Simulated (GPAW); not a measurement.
Runs of GPAW 26.7.0 on Zr3MoC. It takes space group Pm-3m (No. 221, cubic). The conventional cell has a = 4.943 Å, b = 4.943 Å, c = 4.943 Å, α = 90.00°, β = 90.00°, γ = 90.00°. Around Zr (site symmetry 4/mmm) lie 2 Mo at 2.47 Å. Mo (site symmetry m-3m) has 6 Zr at 2.47 Å as nearest neighbours. C (site symmetry m-3m) has 12 Zr at 3.49 Å as nearest neighbours. The cell was built by a generator and needn't be a form met in nature.

```csv
level,potentials or basis,cell,target pressure,eigensolver,gap on the mesh (eV),pressure (GPa),relaxed volume (Å³/atom)
PBE,"GPAW PAW data sets (gpaw-data 1.2.1), pw",relaxed,-,-,none,0.0,24.24
PBE,"GPAW PAW data sets (gpaw-data 1.2.1), pw",relaxed to 5 GPa,5 GPa,-,none,5.1,-
BLYP,"PAW data sets generated in the run's folder for this functional, pw",relaxed,-,davidson,none,0.1,25.24
PBE,"GPAW PAW data sets (gpaw-data 1.2.1), pw",relaxed to 2 GPa,2 GPa,-,none,2.0,-
RPBE,"the program's PAW data sets (release 1.2.1) made for this functional, pw",relaxed,-,-,none,0.0,24.87
revPBE,"the program's PAW data sets (release 1.2.1) made for this functional, pw",relaxed,-,-,none,0.0,(a)
```

Alike in all rows: task relaxation of cell and atoms; no spin polarisation; k mesh 5 × 5 × 5; cutoff (eV) 800; smearing fermi-dirac 0.05 eV.

Fill in the values left out.

(a) 24.70.

Caveats: the real-space grid changes only in steps as the cell moves.

A k mesh can miss the band edges, and the runs leave out spin-orbit coupling on Mo, Zr.

A gap of «none» marks a metal or a gap under the smearing width.

Wall-clock times with 5 atoms in the input: PBE cell relaxation (3 runs), 1.7 to 1.9 min each; BLYP cell relaxation, 4.1 min; revPBE cell relaxation, 4.2 min; RPBE cell relaxation, 4.3 min. They ran on one thread of Arm Neoverse V1 or Intel Xeon 6975P-C (Granite Rapids). This isn't a like-for-like benchmark. The hosts were shared, so the times are rough.
